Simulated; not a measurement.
# AcB (WC type): a single-point run

The task is a single-point run on AcB (WC type). The structure is shown as the input types it.

Program: an electronic-structure code. Level of theory: DFT PBE, scalar-relativistic, plane waves, PAW. These are calculated values, not measurements.

### 1 The starting structure

Symmetry: P-6m2, No. 187, hexagonal system. Conventional cell: a = 4.095 Å, b = 4.095 Å, c = 3.455 Å, α = 90.00°, β = 90.00°, γ = 120.00°. Ac (site symmetry -6m2) is surrounded by 6 B at 2.93 Å. B (site symmetry -6m2) has 6 Ac at 2.93 Å as nearest neighbours.

As a file:

```
Ac B
1.0
     4.09502    0.00000    0.00000
    -2.04751    3.54640    0.00000
     0.00000    0.00000    3.45518
Ac B
1 1
Cartesian
  0.0000 0.0000 0.0000
  2.0475 1.1821 1.7276
```

### 2 The calculation

Contents of input.yaml:

```yaml
crystal:
  lattice:
    - [4.095024962202, 0.0, 0.0]
    - [-2.047512481101, 3.546395646398, 0.0]
    - [0.0, 0.0, 3.4551836005]
  atoms:
    - { symbol: Ac, position: [-3.700743415525e-17, 0.0, 0.0] }
    - { symbol: B, position: [0.6666666666667, 0.3333333333333, 0.5] }
basis:
  ecutwfc: "80 eV"
  ecutrho_ratio: 5
kpoints:
  mp_grid: { grid: [10, 10, 10] }
hamiltonian:
  xc: pbe
scf:
  occupations: { method: gaussian, width: 0.05 }
  max_iter: 80
output:
  forces: true
  stress: true
```

Launch:

```bash
dft run input.yaml --threads 2 --pin off --max-ram 3072MiB --backend cpu --events-out ev --progress --plain --runs-dir out
```

What happens when this is run?

The program finished normally, with warnings (cutoff below recommended). Its log warns: «basis.ecutwfc = 80 eV is below the records' recommended 590 eV ...»

In the input, basis.ecutwfc is 80 eV. The cutoff lies far under what these potentials need. The potentials' recommended cutoff is 590 eV.

To check: set basis.ecutwfc to 600.

The run behind this (2 atoms in its input) took 1.3 s of wall time on 2 threads (processor not recorded). The program was a development build.
